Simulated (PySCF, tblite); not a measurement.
# C6H10B2S: geometry, infrared bands and NMR shifts

Wanted: the infrared bands and NMR shifts of C6H10B2S (`BCB(C)c1cccs1`), by calculation.

The runs use tblite 0.8.0 and PySCF 2.14.0, with density-fitted response routines of our own; the level of theory stands in each step. All values are computed, except where a source is named. Atoms count from 0, in the outputs and in this text.

**1. The molecule as given**

19 atoms, charge 0, multiplicity 1; geometry from: force field or distance geometry start.

Bonds of the start (Å): B0–C1 1.57, C1–B2 1.61, B2–C3 1.62, B2–C4 1.55, C4–C5 1.36, C5–C6 1.33, C6–C7 1.36, C7–S8 1.86, S8–C4 1.84, B0–H9 1.18, B0–H10 1.21, C1–H11 1.11, C1–H12 1.09, C3–H13 1.10, C3–H14 1.11, C3–H15 1.11, C5–H16 1.13, C6–H17 1.14, C7–H18 1.05.

**2. Geometry optimisation with GFN2-xTB**

What the job is given:

```
{"job": {"kind": "relax", "xc": "GFN2-xTB", "basis": "xTB"}, "charge": 0, "multiplicity": 1}
B     -1.979000    -1.601500     0.626900
C     -1.851100    -0.405700    -0.386600
B     -0.799400     0.710300     0.107100
C     -1.184300     2.203900    -0.394400
C      0.665000     0.331600     0.424500
C      1.350500    -0.767200     0.006600
C      2.624700    -0.962000     0.352300
C      3.311300    -0.086400     1.136100
S      1.975100     1.173800     1.404600
H     -1.450100    -1.588800     1.683900
H     -2.921900    -2.352300     0.566200
H     -2.842200     0.089400    -0.444600
H     -1.570300    -0.751600    -1.382700
H     -1.197100     2.161000    -1.494300
H     -2.123700     2.576300     0.070500
H     -0.305700     2.818300    -0.096000
H      0.808900    -1.513100    -0.639500
H      3.175100    -1.900800    -0.000000
H      4.304500    -0.125900     1.482500
```

Command:

```console
> OMP_NUM_THREADS=1 python probes_run.py task.json out
```

The driver reads the jobs from task.json and runs them one after another.

Standard output:

```text
step      E/eV     max force
  0    -641.08192    5.585
  1    -641.66818    2.192
  2    -641.86455    1.536
  3    -642.09934    1.399
  4    -642.18530    0.936
  5    -642.25189    0.480
  6    -642.28324    0.508
  7    -642.33299    0.734
  8    -642.37206    0.575
  9    -642.39687    0.309
 10    -642.40903    0.274
 11    -642.41814    0.293
 12    -642.42702    0.237
 13    -642.43416    0.238
 14    -642.43948    0.233
 15    -642.44539    0.271
 16    -642.45313    0.315
 17    -642.46068    0.230
 18    -642.46605    0.152
 19    -642.46981    0.137
 20    -642.47380    0.210
 21    -642.47966    0.258
 22    -642.48661    0.222
 23    -642.49239    0.163
 24    -642.49669    0.153
 25    -642.50027    0.148
 26    -642.50335    0.144
 27    -642.50659    0.134
 28    -642.51017    0.135
 29    -642.51425    0.161
 30    -642.51844    0.157
 31    -642.52184    0.118
 32    -642.52414    0.087
 33    -642.52576    0.084
 34    -642.52711    0.083
 35    -642.52834    0.095
 36    -642.52955    0.104
 37    -642.53101    0.108
 38    -642.53302    0.142
 39    -642.53552    0.138
 40    -642.53792    0.118
 41    -642.53984    0.118
 42    -642.54172    0.112
 43    -642.54402    0.135
 44    -642.54722    0.145
 45    -642.55020    0.127
 46    -642.55244    0.120
 47    -642.55426    0.107
 48    -642.55578    0.088
 49    -642.55693    0.077
 50    -642.55786    0.085
 51    -642.55884    0.098
 52    -642.56031    0.122
 53    -642.56278    0.127
 54    -642.56622    0.140
 55    -642.57014    0.162
 56    -642.57445    0.173
 57    -642.57868    0.179
 58    -642.58259    0.158
 59    -642.58541    0.158
 60    -642.58883    0.105
 61    -642.59237    0.113
 62    -642.59532    0.104
 63    -642.59857    0.133
 64    -642.60095    0.144
 65    -642.60298    0.092
 66    -642.60502    0.103
 67    -642.60673    0.102
 68    -642.60845    0.140
 69    -642.61031    0.113
 70    -642.61337    0.097
 71    -642.61516    0.103
 72    -642.61775    0.113
 73    -642.61974    0.099
 74    -642.62179    0.115
 75    -642.62410    0.118
 76    -642.62655    0.183
 77    -642.63109    0.201
 78    -642.63749    0.199
 79    -642.64657    0.215
 80    -642.64903    0.224
 81    -642.65552    0.211
 82    -642.65997    0.157
 83    -642.66339    0.102
 84    -642.66661    0.131
 85    -642.66985    0.137
 86    -642.67253    0.106
 87    -642.67463    0.097
 88    -642.67582    0.073
 89    -642.67678    0.065
 90    -642.67763    0.076
 91    -642.67859    0.078
 92    -642.67990    0.086
 93    -642.68119    0.108
 94    -642.68254    0.111
 95    -642.68389    0.092
 96    -642.68512    0.079
 97    -642.68604    0.057
 98    -642.68675    0.064
 99    -642.68738    0.063
100    -642.68807    0.063
101    -642.68880    0.061
102    -642.68941    0.054
103    -642.68980    0.087
104    -642.69030    0.041
105    -642.69066    0.031
106    -642.69092    0.035
107    -642.69116    0.037
108    -642.69137    0.036
109    -642.69154    0.039
110    -642.69165    0.026
111    -642.69174    0.024
112    -642.69186    0.027
113    -642.69200    0.027
114    -642.69212    0.024
115    -642.69222    0.022
116    -642.69229    0.020
117    -642.69237    0.021
118    -642.69248    0.023
119    -642.69261    0.035
120    -642.69274    0.034
121    -642.69288    0.029
122    -642.69301    0.030
123    -642.69314    0.022
124    -642.69323    0.026
125    -642.69328    0.017
126    -642.69332    0.018
127    -642.69334    0.011
128    -642.69337    0.013
129    -642.69340    0.012
130    -642.69342    0.013
131    -642.69345    0.013
132    -642.69350    0.014
133    -642.69354    0.015
134    -642.69359    0.018
135    -642.69364    0.021
136    -642.69370    0.023
137    -642.69377    0.024
138    -642.69386    0.030
139    -642.69399    0.032
140    -642.69412    0.030
141    -642.69425    0.021
142    -642.69436    0.021
143    -642.69444    0.018
144    -642.69451    0.014
145    -642.69456    0.010
146    -642.69458    0.009
```

Step by step: (not every step is listed)

```csv
step,energy from step 0 (eV),largest force (eV/Å)
0,0.0000,5.5855
1,-0.5863,2.1924
2,-0.7826,1.5359
3,-1.0174,1.3992
4,-1.1034,0.9363
5,-1.1700,0.4795
6,-1.2013,0.5078
7,-1.2511,0.7335
8,-1.2901,0.5754
21,-1.3977,0.2576
34,-1.4452,0.0834
47,-1.4723,0.1067
60,-1.5069,0.1051
73,-1.5378,0.0988
86,-1.5906,0.1058
99,-1.6055,0.0630
112,-1.6099,0.0272
125,-1.6114,0.0171
138,-1.6119,0.0297
141,-1.6123,0.0210
142,-1.6124,0.0211
143,-1.6125,0.0181
144,-1.6126,0.0145
145,-1.6126,0.0100
146,-1.6127,0.0094
```

Distances of close pairs at the start and the end, largest changes first:

```csv
bond,before (Å),after (Å),change (Å)
C7–S8,1.856,1.709,-0.147
C4–S8,1.840,1.751,-0.089
C5–C6,1.335,1.404,+0.070
C6–H17,1.144,1.076,-0.068
C5–H16,1.126,1.075,-0.050
B2–C3,1.622,1.578,-0.044
B0–H10,1.207,1.171,-0.036
C3–H15,1.113,1.088,-0.024
```

The next job starts from the end point, and lists it.

**3. Harmonic vibrations with GFN2-xTB**

What the job is given:

```
{"job": {"kind": "ir", "xc": "GFN2-xTB", "basis": "xTB"}, "charge": 0, "multiplicity": 1}
B     -2.262211    -1.251402     0.597559
C     -1.703119    -0.539981    -0.676035
B     -0.683019     0.566050    -0.160230
C     -1.173739     2.055245     0.015920
C      0.769584     0.176653     0.145938
C      1.373653    -1.058884     0.093801
C      2.730158    -1.062526     0.457029
C      3.178528     0.180892     0.786711
S      1.949050     1.362046     0.664490
H     -1.743120    -2.211764     1.020164
H     -3.188980    -0.810179     1.160877
H     -2.498222    -0.051527    -1.237016
H     -1.187355    -1.239964    -1.330938
H     -1.248952     2.537099    -0.959939
H     -2.168962     2.106940     0.452678
H     -0.506805     2.669384     0.618127
H      0.840559    -1.946853    -0.195967
H      3.349333    -1.942284     0.473136
H      4.163816     0.470305     1.096562
```

Standard output:

```text
mode    cm-1     km/mol
  1      40.6      0.47
  2      57.4      1.07
  3      73.2      0.49
  4     116.2      0.23
  5     146.8      0.30
  6     173.3      0.17
  7     185.6      1.17
  8     262.9      0.66
  9     345.8      1.93
 10     386.3      1.98
 11     461.4      3.43
 12     482.2      2.21
 13     550.7      1.18
 14     638.3      1.71
 15     718.9      1.28
 16     730.1      9.27
 17     749.0     13.55
 18     786.3      3.15
 19     812.3     29.31
 20     824.0      3.48
 21     844.5    168.52
 22     857.8      0.17
 23     859.0      7.70
 24     879.4      2.42
 25     955.4     17.96
 26     988.2     54.49
 27    1060.2     79.69
 28    1073.4    296.29
 29    1079.8     57.33
 30    1095.5      6.03
 31    1126.8    101.95
 32    1171.4     26.82
 33    1209.0    125.16
 34    1222.4    165.46
 35    1341.6     39.32
 36    1390.6     35.93
 37    1421.3    110.22
 38    1478.5      1.89
 39    1485.7      0.63
 40    1493.0      2.97
 41    1524.5     55.70
 42    2625.7    130.57
 43    2652.4    140.54
 44    2993.4     14.19
 45    2999.9     29.77
 46    3000.8     41.95
 47    3025.7     52.46
 48    3031.7     15.88
 49    3119.3     17.43
 50    3132.4     24.47
 51    3155.3     11.23
```

The strongest bands and the atoms that carry them (share of the mass-weighted mode):

```csv
cm⁻¹,km/mol,atoms
844,168.5,"H10 17 %, H9 14 %, B0 12 %"
1073,296.3,"H12 23 %, H11 21 %, C1 16 %, H17 13 %"
1127,102.0,"B2 57 %, H12 19 %"
1209,125.2,"H9 37 %, H10 37 %, B0 21 %"
1222,165.5,"B2 32 %, H17 20 %"
1421,110.2,"C6 37 %, C5 27 %, C4 17 %, C7 15 %"
2626,130.6,"H10 50 %, H9 46 %"
2652,140.5,"H9 46 %, H10 43 %, B0 11 %"
```

**4. Shielding tensors: PBE0/pcSseg-1**

Settings changed since step 3:

```diff
@@ -1,2 +1,2 @@
-{"job": {"kind": "ir", "xc": "GFN2-xTB", "basis": "xTB"}, "charge": 0, "multiplicity": 1}
+{"job": {"kind": "nmr", "xc": "PBE0", "basis": "pcSseg-1"}, "charge": 0, "multiplicity": 1}
 B     -2.262211    -1.251402     0.597559
```

Level: GIAO PBE0/pcSseg-1 NMR shielding, non-relativistic, gas phase.

Standard output:

```text
coarse grid: 16512 points
cycle   1  E = -681.8689941167  dE =  1.215e+00  |g| = 5.038e-01  |ddm| = 4.092e+00
cycle   2  E = -681.8368271201  dE =  3.217e-02  |g| = 6.065e-01  |ddm| = 1.064e+00
cycle   3  E = -681.9344823839  dE = -9.766e-02  |g| = 1.265e-01  |ddm| = 7.111e-01
cycle   4  E = -681.9387418439  dE = -4.259e-03  |g| = 4.120e-02  |ddm| = 1.726e-01
cycle   5  E = -681.9391461411  dE = -4.043e-04  |g| = 1.367e-02  |ddm| = 4.711e-02
cycle   6  E = -681.9391942807  dE = -4.814e-05  |g| = 5.062e-03  |ddm| = 2.162e-02
cycle   7  E = -681.9392007904  dE = -6.510e-06  |g| = 1.536e-03  |ddm| = 6.227e-03
final grid: 155136 points
cycle   8  E = -681.9908492822  dE = -4.386e-05  |g| = 1.035e-02  |ddm| = 4.212e-02
cycle   9  E = -681.9908273292  dE =  2.195e-05  |g| = 1.366e-02  |ddm| = 2.306e-02
cycle  10  E = -681.9908764200  dE = -4.909e-05  |g| = 1.777e-03  |ddm| = 1.550e-02
cycle  11  E = -681.9908773270  dE = -9.070e-07  |g| = 3.886e-04  |ddm| = 2.395e-03
cycle  12  E = -681.9908773619  dE = -3.490e-08  |g| = 1.339e-04  |ddm| = 4.421e-04
cycle  13  E = -681.9908773660  dE = -4.103e-09  |g| = 4.878e-05  |ddm| = 1.654e-04
cycle  14  E = -681.9908773666  dE = -5.409e-10  |g| = 2.178e-05  |ddm| = 5.988e-05
converged SCF energy = -681.9908773666

GIAO shielding tensors (ppm)
atom      isotropic    diamagn.    paramagn.     s11        s22        s33       span
  0 B       14.234     192.095    -177.861    -61.579    -25.479    129.759    191.338
  1 C      135.743     256.755    -121.012     59.249    151.820    196.160    136.911
  2 B       35.372     188.541    -153.169    -22.503     14.061    114.558    137.061
  3 C      171.943     253.822     -81.880    156.180    172.091    187.557     31.378
  4 C       26.714     259.626    -232.912    -45.168     -2.820    128.128    173.296
  5 C       40.375     252.292    -211.916    -42.688     14.677    149.136    191.824
  6 C       53.600     254.558    -200.957    -28.109     40.599    148.310    176.419
  7 C       39.441     265.223    -225.782    -58.639     31.841    145.119    203.758
  8 S      237.998    1058.414    -820.416     89.428    226.295    398.269    308.840
  9 H       23.671      30.212      -6.542     15.839     25.723     29.450     13.611
 10 H       23.890      29.657      -5.768     16.493     26.412     28.764     12.271
 11 H       28.361      31.290      -2.928     25.577     28.102     31.405      5.828
 12 H       28.096      33.828      -5.732     24.164     28.329     31.796      7.632
 13 H       30.622      30.015       0.606     26.805     29.056     36.004      9.199
 14 H       30.359      30.494      -0.135     25.942     29.259     35.876      9.934
 15 H       30.353      31.758      -1.405     24.347     31.373     35.339     10.992
 16 H       23.390      33.815     -10.426     20.113     23.340     26.715      6.602
 17 H       24.220      30.592      -6.372     21.015     24.686     26.959      5.944
 18 H       23.865      30.767      -6.902     21.184     23.477     26.933      5.748
```

Run time: 38 s. Hardware: 1 thread of Arm Neoverse V2, shared host; peak memory 0.94 GiB.

The references, computed at this level on geometries of the same kind, shield at (ppm): 1H TMS 31.72, 13C TMS 186.9, 11B BF3·OEt2 100.1, 33S CS2 504. Their shielding less the atom's gives the shift. The references are single molecules in the gas phase. Atoms listed in one row are averaged.

```csv
atoms,environment,σ (ppm),δ (ppm),δ scaled to CDCl3
C4,substituted aromatic carbon next to the ring sulfur,26.7,160.2,150.0
C7,aromatic CH next to the ring sulfur,39.4,147.5,137.6
C5,aromatic CH,40.4,146.5,141.1
C6,aromatic CH,53.6,133.3,128.2
C1,sp3 CH2 bonded to 2 B,135.7,51.2,48.0
C3,methyl carbon bonded to B,171.9,15.0,12.7
H16,hydrogen on an aromatic CH,23.39,8.33,7.96
"H9, H10",hydrogen on a boron bonded to C,23.78,7.94,–
H18,hydrogen on an aromatic CH next to the ring sulfur,23.86,7.85,7.51
H17,hydrogen on an aromatic CH,24.22,7.50,7.17
"H11, H12",hydrogen on an sp3 CH2 bonded to 2 B,28.23,3.49,3.39
"H13, H14, H15",hydrogen on a methyl carbon bonded to B,30.44,1.27,1.30
B0,"boron bonded to C, 2 H",14.2,85.8,–
B2,boron bonded to 3 C,35.4,64.7,–
S8,aromatic ring sulfur,238,266,–
```

The scaled column applies a straight-line fit of computed shieldings to shifts measured in CDCl3, with any fitted terms for Cl, Br or S neighbours (root-mean-square error 0.16 ppm for H, 1.9 ppm for C).

Charges from the same density, by scheme (e):

```csv
atoms,Mulliken,IAO,Hirshfeld,ESP fit
B0,0.14,0.07,0.15,0.42
C1,-0.61,-0.54,-0.21,-0.46
B2,0.60,0.28,0.17,0.52
C3,-0.54,-0.57,-0.20,-0.58
C4,-0.54,-0.27,-0.10,-0.26
C5,-0.05,-0.13,-0.05,-0.03
C6,-0.04,-0.19,-0.07,-0.27
C7,-0.26,-0.30,-0.07,-0.14
S8,0.26,0.35,0.12,0.02
```

Mayer bond orders: B0–C1 1.02, C1–B2 0.99, B2–C3 1.04, B2–C4 0.92, C4–C5 1.53, C5–C6 1.33, C6–C7 1.52, C7–S8 1.23, S8–C4 1.16.

Ring of atoms C4, C5, C6, C7, S8: NICS(0) -11.2, NICS(1) -11.4, NICS(1)zz -27.0 ppm (means of both faces).

**5. Outcome**

| quantity | value |
| --- | --- |
| strongest single infrared mode (GFN2-xTB) | 1073 cm⁻¹, 296 km/mol |
| zero-point energy (GFN2-xTB) | 89.8 kcal/mol |
| 13C shifts against TMS (PBE0/pcSseg-1) | 160.2, 147.5, 146.5, 133.3, 51.2, 15.0 ppm |
| 1H shifts against TMS (PBE0/pcSseg-1, means over atoms taken as alike) | 8.33, 7.94, 7.85, 7.50, 3.49, 1.27 ppm |
| 11B shifts against BF3·OEt2 (PBE0/pcSseg-1) | 85.8, 64.7 ppm |
| 33S shifts against CS2 (PBE0/pcSseg-1) | 266 ppm |

Relaxing lowered the energy by 1.613 eV in 146 steps; the close pair that moved most is C7–S8, from 1.856 to 1.709 Å. All 51 modes are real, so the xTB geometry is a minimum. The strongest single mode, at 1073 cm⁻¹, is spread over several atoms, H12, H11, C1, H17 among them. GFN2-xTB is a fitted tight-binding method: band positions and strengths are rough. Its intensities can rank the bands wrongly. At PBE0/pcSseg-1: The widest tensor belongs to S8: span 309 ppm, with a paramagnetic part of -820 ppm. NICS(1)zz of -27 ppm above the planar ring from C4 marks a diatropic (aromatic) ring current.
